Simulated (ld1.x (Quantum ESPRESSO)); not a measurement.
# Pseudopotential generation for potassium: PAW, PBE

Do these settings give a usable potential? It is generated, then checked for transferability, scattering, ghosts and hardness.

Program: ld1.x (Quantum ESPRESSO) 7.5. Reference atom: PBE, scalar-relativistic, spherical and spin-unpolarised. All values are calculated.

### 1 The design

The settings as typed:

```
element                 : potassium (K, Z = 19)
type                    : PAW
frozen core             : [Ne]
valence charge          : 9
reference configuration : 3s2 3p6 4s1 4p0
partial waves           : 3s (bound): rcut 1.80, rcutus 2.25 bohr; 4s (bound): rcut 1.80, rcutus 2.25 bohr; 3p (bound): rcut 2.00, rcutus 2.40 bohr; 4p (bound, empty): rcut 2.00, rcutus 2.40 bohr; 3d channel at 0.15 Ry: rcut 2.15, rcutus 2.35 bohr
local potential         : all-electron potential smoothed inside 2.10 bohr (lloc = -1)
core correction         : Bessel-smoothed model core inside 2.35 bohr
augmentation charge     : PSQ, inside the norm-conserving radii
```

An earlier all-electron run gives the scale for the radii.

All-electron outer shells of the reference configuration (PBE, scalar-relativistic, ld1.x):

| shell | level (eV) | outermost node (bohr) | outermost maximum (bohr) |
| --- | --- | --- | --- |
| 2s | -353.41 | 0.11 | 0.32 |
| 2p | -280.12 | – | 0.26 |
| 3s | -35.34 | 0.48 | 1.08 |
| 3p | -18.81 | 0.45 | 1.15 |
| 4s | -2.32 | 1.59 | 4.18 |
| 4p | -0.80 | 1.88 | 5.71 |

### 2 Generating the potential

K.in

```
 &input
   title='K', zed=19., rel=1, dft='PBE', iswitch=3,
   config='[Ar] 3d-2 4s1 4p0',
   nld=3, rlderiv=2.60, eminld=-5.0, emaxld=5.0, deld=0.02
 /
 &inputp
   pseudotype=3, lpaw=.true., tm=.true., lloc=-1, rcloc=2.10,
   nlcc=.true., new_core_ps=.true., rcore=2.35,
   which_augfun='PSQ', rmatch_augfun_nc=.true.,
   file_pseudopw='K.UPF', file_wfcaegen='ae.wfc', file_wfcncgen='nc.wfc', file_beta='beta', file_chi='chi', file_wfcusgen='us.wfc'
 /
5
3S  1  0   2.00   0.00  1.80  2.25  0.0
4S  2  0   1.00   0.00  1.80  2.25  0.0
3P  2  1   6.00   0.00  2.00  2.40  0.0
4P  3  1   0.00   0.00  2.00  2.40  0.0
3D  3  2  -2.00   0.15  2.15  2.35  0.0
 &test
   configts(1)='3s2 3p6 4s1 4p0'
 /
```

Command:

```sh
$ ld1.x < K.in > K.out
```

What the program wrote to K.out (without the banner and most projector matrices):

```text
     Program LD1 v.7.5

     !!!!!!!!!!!!!!!!!!! WARNING !!!!!!!!!!!!!!!!!!!!!!!
     Message from routine ld1_readin:
     US requires at least two energies per channel 3D
     !!!!!!!!!!!!!!!!!!!!!!!!!!!!!!!!!!!!!!!!!!!!!!!!!!!
     --------------------------- All-electron run ----------------------------

     K
     scalar relativistic calculation

     atomic number is 19.00
     dft =PBE   lsd =0 sic =0 latt =0  beta=0.20 tr2=1.0E-14
     Exchange-correlation= PBE
                           (   1   4   3   4   0   0   0)
     mesh =1165 r(mesh) = 100.03909 a.u. xmin = -7.00 dx = 0.01250
     1 Ry =  13.60569312 eV, c = 137.03599908

     n l     nl                  e(Ry)          e(Ha)          e(eV)
     1 0     1S 1( 2.00)      -258.8808      -129.4404     -3522.2524
     2 0     2S 1( 2.00)       -25.9748       -12.9874      -353.4056
     2 1     2P 1( 6.00)       -20.5884       -10.2942      -280.1191
     3 0     3S 1( 2.00)        -2.5976        -1.2988       -35.3428
     3 1     3P 1( 6.00)        -1.3828        -0.6914       -18.8133
     4 0     4S 1( 1.00)        -0.1704        -0.0852        -2.3190
     4 1     4P 1( 0.00)        -0.0591        -0.0296        -0.8045

     final scf error:  3.6E-15 reached in  24 iterations

     Etot =   -1204.175386 Ry,    -602.087693 Ha,  -16383.640762 eV

     Ekin =    1211.394883 Ry,     605.697441 Ha,   16481.867023 eV
     Encl =   -2865.721864 Ry,   -1432.860932 Ha,  -38990.132251 eV
     Eh   =     516.863059 Ry,     258.431529 Ha,    7032.280162 eV
     Exc  =     -66.711463 Ry,     -33.355732 Ha,    -907.655696 eV

     normalization and overlap integrals

     s(1S/1S) =  1.000000  <r> =   0.0811  <r2> =    0.0088  r(max) =   0.0533
     s(2S/2S) =  1.000000  <r> =   0.3876  <r2> =    0.1781  r(max) =   0.3184
     s(2P/2P) =  1.000000  <r> =   0.3506  <r2> =    0.1524  r(max) =   0.2640
     s(3S/3S) =  1.000000  <r> =   1.2687  <r2> =    1.8646  r(max) =   1.0839
     s(3P/3P) =  1.000000  <r> =   1.4349  <r2> =    2.4503  r(max) =   1.1538
     s(4S/4S) =  1.000000  <r> =   5.0068  <r2> =   29.0044  r(max) =   4.1810
     s(4P/4P) =  1.000000  <r> =   7.1301  <r2> =   59.2675  r(max) =   5.7148

     ------------------------ End of All-electron run ------------------------

     --------------------- Generating PAW atomic setup --------------------

      Generating local potential from pseudized AE potential:
      Matching radius rcloc =   2.1000

      Local pseudo, rcloc= 2.076 Estimated cut-off energy=     5.76 Ry

      Computing core charge for nlcc:

       r > 2.35 : true rho core
      Core charge pseudized with two Bessel functions
      Integrated core pseudo-charge :   0.00
      Wfc-us  3S rcutus= 2.238  Estimated cut-off energy=    10.90 Ry
      Wfc-us  4S rcutus= 2.238  Estimated cut-off energy=    22.44 Ry
      Wfc-us  3P rcutus= 2.412  Estimated cut-off energy=    14.43 Ry
      Wfc-us  4P rcutus= 2.412  Estimated cut-off energy=    27.00 Ry
      Wfc-us  3D rcutus= 2.353  Estimated cut-off energy=    20.15 Ry

     Required augmentation: PSQ   radius:    2.400000

     Q pseudized with Bessel functions
     Expected ecutrho=      88.5479 due to l1=  2   l2=  2

     Estimated PAW energy = -112.936636 Ryd

     The PAW screened D coefficients
     0.68077     0.79350     0.00000     0.00000     0.00000
     0.79350     0.27778     0.00000     0.00000     0.00000
     0.00000     0.00000    -0.86632    -0.02134     0.00000
     0.00000     0.00000    -0.02134    -0.05038     0.00000
     0.00000     0.00000     0.00000     0.00000    -0.11084

     The PAW descreened D coefficients (US)
     0.24089    -0.21659     0.00000     0.00000     0.00000
    -0.21659    -0.39992     0.00000     0.00000     0.00000
     0.00000     0.00000     1.02628    -0.06763     0.00000
     0.00000     0.00000    -0.06763    -0.23875     0.00000
     0.00000     0.00000     0.00000     0.00000     0.30798

     ------------------- End of pseudopotential generation -------------------

     [... the all-electron block is printed once more ...]


     Computing logarithmic derivative in   2.58398
     Computing logarithmic derivative in   2.58398
     Computing the partial wave expansion
     R is outside the sphere for l=    0 j= 0.00
     R is outside the sphere for l=    0 j= 0.00
     R is outside the sphere for l=    1 j= 0.00
     R is outside the sphere for l=    1 j= 0.00
     R is outside the sphere for l=    2 j= 0.00

     ---------------------- Testing the pseudopotential ----------------------

     K
     scalar relativistic calculation

     atomic number is 19.00   valence charge is  9.00
     dft = SLA  PW   PBX  PBC   lsd =0 sic =0 latt =0  beta=0.20 tr2=1.0E-14
     mesh =1165 r(mesh) = 100.03909 xmin = -7.00 dx = 0.01250

     n l     nl             e AE (Ry)        e PS (Ry)    De AE-PS (Ry)
     1 0     3S   1( 2.00)       -2.59765       -2.59764       -0.00001
     2 1     3P   1( 6.00)       -1.38276       -1.38275       -0.00001
     2 0     4S   1( 1.00)       -0.17044       -0.17044       -0.00000
     3 1     4P   1( 0.00)       -0.05913       -0.05913       -0.00000

     eps = 9.2E-16  iter =  4

     Etot =   -1204.175386 Ry,    -602.087693 Ha,  -16383.640762 eV
     Etotps =  -112.936633 Ry,     -56.468317 Ha,   -1536.581176 eV

     Ekin =      69.742263 Ry,      34.871132 Ha,     948.891829 eV
     Encl =    -161.558490 Ry,     -80.779245 Ha,   -2198.115232 eV
     Ehrt =      45.591072 Ry,      22.795536 Ha,     620.298132 eV
     Ecxc =     -66.711479 Ry,     -33.355739 Ha,    -907.655905 eV
     (Ecc =      -0.000009 Ry,      -0.000005 Ha,      -0.000128 eV)

     ---------------------- End of pseudopotential test ----------------------
```

Wall time 1.8 s (1 thread of Intel Xeon 6975P-C, shared host). This counts the later configuration tests of the new file too.

All-electron and pseudo partial waves u(r) = r·R(r), from the program's wave files:

```
r (bohr)    4s AE    4s PS    3p AE   3p PS
   0.120  -0.0173   0.1153  -0.3275  0.0132
   0.240  -0.1099   0.2216  -0.4223  0.0517
   0.360  -0.0780   0.3108  -0.2246  0.1124
   0.480   0.0076   0.3767   0.0735  0.1906
   0.600   0.0928   0.4155   0.3582  0.2802
   0.720   0.1545   0.4262   0.5845  0.3744
   0.840   0.1874   0.4103   0.7434  0.4663
   0.960   0.1936   0.3717   0.8393  0.5494
   1.080   0.1784   0.3157   0.8834  0.6183
   1.200   0.1478   0.2485   0.8883  0.6692
   1.320   0.1069   0.1760   0.8655  0.6997
   1.440   0.0601   0.1034   0.8242  0.7095
   1.560   0.0106   0.0345   0.7719  0.6999
   1.680  -0.0395  -0.0283   0.7137  0.6735
   1.800  -0.0883  -0.0844   0.6534  0.6342
   1.920  -0.1350  -0.1342   0.5936  0.5863
   2.040  -0.1787  -0.1787   0.5359  0.5341
   2.160  -0.2193  -0.2193   0.4815  0.4814
   2.280  -0.2563  -0.2563   0.4309  0.4309
   2.400  -0.2900  -0.2900   0.3843  0.3843
   2.520  -0.3202  -0.3202   0.3419  0.3419
   2.640  -0.3472  -0.3472   0.3035  0.3035
   2.760  -0.3710  -0.3710   0.2688  0.2688
   2.880  -0.3919  -0.3919   0.2378  0.2378
   3.000  -0.4099  -0.4099   0.2100  0.2100
   3.120  -0.4254  -0.4254   0.1852  0.1852
```

### 3 Configuration tests

K.test.in

```
 &input
   title='K', zed=19., rel=1, dft='PBE', iswitch=2,
   config='[Ar] 3d-2 4s1 4p0'
 /
 &test
   file_pseudo='K.UPF', nconf=6,
   configts(1)='3s2 3p6 4s1 4p0',
   configts(2)='3s2 3p6 4s0 4p0',
   configts(3)='3s2 3p6 4s0.5 4p0',
   configts(4)='3s2 3p6 4s0 4p1',
   configts(5)='3s1 3p6 4s1 4p0',
   configts(6)='3s2 3p5 4s1 4p0'
 /
```

Command:

```sh
$ ld1.x < K.test.in > K.test.out
```

K.test.out, the pseudopotential blocks, each with the warnings that came before it:

```text
     ---------------------- Testing the pseudopotential ----------------------

     K
     scalar relativistic calculation

     atomic number is 19.00   valence charge is  9.00
     dft =SLA  PW   PBX  PBC   lsd =0 sic =0 latt =0  beta=0.20 tr2=1.0E-14
     mesh =1165 r(mesh) = 100.03909 xmin = -7.00 dx = 0.01250

     n l     nl             e AE (Ry)        e PS (Ry)    De AE-PS (Ry)
     1 0     3S   1( 2.00)       -2.59765       -2.59764       -0.00001
     2 1     3P   1( 6.00)       -1.38276       -1.38275       -0.00001
     2 0     4S   1( 1.00)       -0.17044       -0.17044       -0.00000
     3 1     4P   1( 0.00)       -0.05913       -0.05913       -0.00000

     eps = 9.1E-16  iter =  4

     Etot =   -1204.175386 Ry,    -602.087693 Ha,  -16383.640768 eV
     Etotps =  -112.936633 Ry,     -56.468317 Ha,   -1536.581176 eV

     Ekin =      69.742263 Ry,      34.871132 Ha,     948.891829 eV
     Encl =    -161.558490 Ry,     -80.779245 Ha,   -2198.115232 eV
     Ehrt =      45.591072 Ry,      22.795536 Ha,     620.298132 eV
     Ecxc =     -66.711479 Ry,     -33.355739 Ha,    -907.655905 eV
     (Ecc =      -0.000009 Ry,      -0.000005 Ha,      -0.000128 eV)

     ---------------------- End of pseudopotential test ----------------------

     ---------------------- Testing the pseudopotential ----------------------

     K
     [...]
     n l     nl             e AE (Ry)        e PS (Ry)    De AE-PS (Ry)
     1 0     3S   1( 2.00)       -3.04669       -3.04661       -0.00007
     2 1     3P   1( 6.00)       -1.82895       -1.82889       -0.00006
     2 0     4S   1( 0.00)       -0.45678       -0.45676       -0.00002
     3 1     4P   1( 0.00)       -0.27572       -0.27585        0.00013

     eps = 1.7E-16  iter =  7

     Etot =   -1203.858303 Ry,    -601.929152 Ha,  -16379.326636 eV
     Etotps =  -112.619548 Ry,     -56.309774 Ha,   -1532.267011 eV
     dEtot_ae =       0.317083 Ry
     dEtot_ps =       0.317085 Ry,   Delta E=      -0.000002 Ry

     [...]
     ---------------------- End of pseudopotential test ----------------------

     ---------------------- Testing the pseudopotential ----------------------

     K
     [...]
     n l     nl             e AE (Ry)        e PS (Ry)    De AE-PS (Ry)
     1 0     3S   1( 2.00)       -2.80496       -2.80495       -0.00001
     2 1     3P   1( 6.00)       -1.58916       -1.58915       -0.00001
     2 0     4S   1( 0.50)       -0.31483       -0.31483       -0.00000
     3 1     4P   1( 0.00)       -0.17550       -0.17551        0.00001

     eps = 2.4E-15  iter =  7

     Etot =   -1204.054743 Ry,    -602.027371 Ha,  -16381.999332 eV
     Etotps =  -112.815988 Ry,     -56.407994 Ha,   -1534.939707 eV
     dEtot_ae =       0.120643 Ry
     dEtot_ps =       0.120646 Ry,   Delta E=      -0.000002 Ry

     [...]
     ---------------------- End of pseudopotential test ----------------------

     ---------------------- Testing the pseudopotential ----------------------

     K
     [...]
     n l     nl             e AE (Ry)        e PS (Ry)    De AE-PS (Ry)
     1 0     3S   1( 2.00)       -2.70644       -2.70626       -0.00018
     2 1     3P   1( 6.00)       -1.48995       -1.48979       -0.00016
     2 0     4S   1( 0.00)       -0.21941       -0.21938       -0.00003
     3 1     4P   1( 1.00)       -0.10196       -0.10195       -0.00001

     eps = 2.8E-15  iter =  9

     Etot =   -1204.061261 Ry,    -602.030630 Ha,  -16382.088016 eV
     Etotps =  -112.822512 Ry,     -56.411256 Ha,   -1535.028482 eV
     dEtot_ae =       0.114125 Ry
     dEtot_ps =       0.114121 Ry,   Delta E=       0.000004 Ry

     [...]
     ---------------------- End of pseudopotential test ----------------------

     Warning: n=1, l=0 expected 0 nodes, found 1
     ---------------------- Testing the pseudopotential ----------------------

     K
     [...]
     n l     nl             e AE (Ry)        e PS (Ry)    De AE-PS (Ry)
     1 0     3S   1( 1.00)       -3.60095       -3.60723        0.00628  !
     2 1     3P   1( 6.00)       -2.34480       -2.34962        0.00482
     2 0     4S   1( 1.00)       -0.63555       -0.63561        0.00007
     3 1     4P   1( 0.00)       -0.42586       -0.43010        0.00424

     eps = 2.8E-15  iter =  9

     Etot =   -1201.088869 Ry,    -600.544435 Ha,  -16341.646568 eV
     Etotps =  -109.847332 Ry,     -54.923666 Ha,   -1494.549083 eV
     dEtot_ae =       3.086517 Ry
     dEtot_ps =       3.089302 Ry,   Delta E=      -0.002785 Ry

     [...]
     ---------------------- End of pseudopotential test ----------------------

     ---------------------- Testing the pseudopotential ----------------------

     K
     [...]
     n l     nl             e AE (Ry)        e PS (Ry)    De AE-PS (Ry)
     1 0     3S   1( 2.00)       -3.56091       -3.56498        0.00408
     2 1     3P   1( 5.00)       -2.30865       -2.31183        0.00319
     2 0     4S   1( 1.00)       -0.63218       -0.63223        0.00005
     3 1     4P   1( 0.00)       -0.42433       -0.42751        0.00318

     eps = 2.8E-16  iter =  9

     Etot =   -1202.343087 Ry,    -601.171544 Ha,  -16358.711076 eV
     Etotps =  -111.102734 Ry,     -55.551367 Ha,   -1511.629711 eV
     dEtot_ae =       1.832299 Ry
     dEtot_ps =       1.833899 Ry,   Delta E=      -0.001600 Ry

     [...]
     ---------------------- End of pseudopotential test ----------------------
```

Energies count from the reference configuration 3s2 3p6 4s1 4p0; the error is all-electron less pseudo. A star marks tests that logged a warning.

| valence configuration | charge | ΔE all-electron (eV) | error AE − PS (meV) |
| --- | --- | --- | --- |
| 3s2 3p6 4s0 4p0 | +1 | 4.314 | 0.0 |
| 3s2 3p6 4s0.5 4p0 | +0.5 | 1.641 | 0.0 |
| 3s2 3p6 4s0 4p1 | 0 | 1.553 | +0.1 |
| 3s1 3p6 4s1 4p0 * | +1 | 41.994 | -38 |
| 3s2 3p5 4s1 4p0 | +1 | 24.930 | -22 |

### 4 Logarithmic derivatives

Taken from the files of the generation run. The phase is arctan(r·u′/u) with u = r·R, unwrapped, with energies in Ry. A pole is an energy at which the radial function vanishes at the test radius. The pseudo phase is shifted by a multiple of π to meet the all-electron one at the reference energy. Levels narrower than the energy grid can be missing from the poles. Left out: s, where the overlap operator is not positive , so their phases aren't trusted. The last column is the largest difference on the grid between −1 and +1 Ry.

| channel | radius (bohr) | reference (Ry) | poles AE | poles PS | window around the reference with phases within 0.05 rad (Ry) | largest difference near zero (rad) |
| --- | --- | --- | --- | --- | --- | --- |
| p | 2.58 | -0.06 | -1.12, 4.92 | -1.12, 2.43 | below 0.9 | 0.081 |
| d | 2.58 | 0.15 | 0.92 | 1.03 | below 1.1 | 0.043 |

Phases (rad) along the scan:

```
E (Ry)    p AE    p PS    d AE    d PS
 -5.00   1.385   1.380   1.400   1.401
 -4.48   1.372   1.367   1.391   1.392
 -3.96   1.355   1.350   1.379   1.382
 -3.44   1.333   1.327   1.366   1.369
 -2.92   1.298   1.292   1.349   1.352
 -2.40   1.235   1.228   1.326   1.331
 -1.88   1.027   1.018   1.295   1.301
 -1.36  -1.262  -1.262   1.247   1.255
 -0.84  -1.693  -1.694   1.158   1.169
 -0.32  -1.808  -1.809   0.920   0.933
  0.20  -1.914  -1.915  -0.453  -0.452
  0.72  -2.078  -2.100  -1.465  -1.434
  1.24  -2.450  -2.747  -1.686  -1.629
  1.76  -3.390  -4.241  -1.839  -1.728
  2.28  -4.146  -4.654  -2.070  -1.815
  2.80  -4.421  -4.824  -2.736  -1.922
  3.32  -4.546  -4.961  -3.947  -2.098
  3.84  -4.620  -5.136  -4.377  -2.477
  4.36  -4.670  -5.446  -4.534  -3.307
  4.88  -4.709  -6.086  -4.617  -4.018
```

### 5 Plane-wave convergence, by spherical Bessel functions

This step uses the generator's waves and projectors in a separate script. Basis: spherical Bessel functions vanishing at 20 bohr, q² up to the cutoff; potential fixed at the reference.

No cutoffs are read. The overlap operator is not positive in s (lowest eigenvalue -0.006), so the test is not defined there. The ghost test is not conclusive.

### 6 Summary of results

```
                                                quantity                                                      value
                                                 cutoffs                                             not determined
                                            bound ghosts                                             not determined
                            largest test error (AE − PS)  -38 meV, for 3s1 3p6 4s1 4p0 (this test logged a warning)
largest phase difference near zero energy, channels read                                                  0.081 rad
         lowest eigenvalue of the overlap (Bessel basis)                                                 -0.006 (s)
               density cutoff estimated by the generator                                                      89 Ry
```

What this shows: The overlap operator is not positive definite in s, so a plane-wave run would break down once the basis is large enough. The worst unpolarised test, 3s1 3p6 4s1 4p0, is off by 38 meV on 42.0 eV; by total energies transferability rates as fair. No cutoffs are read. Ghosts could not be judged. Of the channels read, p scatters worst near zero energy, by up to 0.08 rad. All of this concerns the isolated atom, not yet a solid.
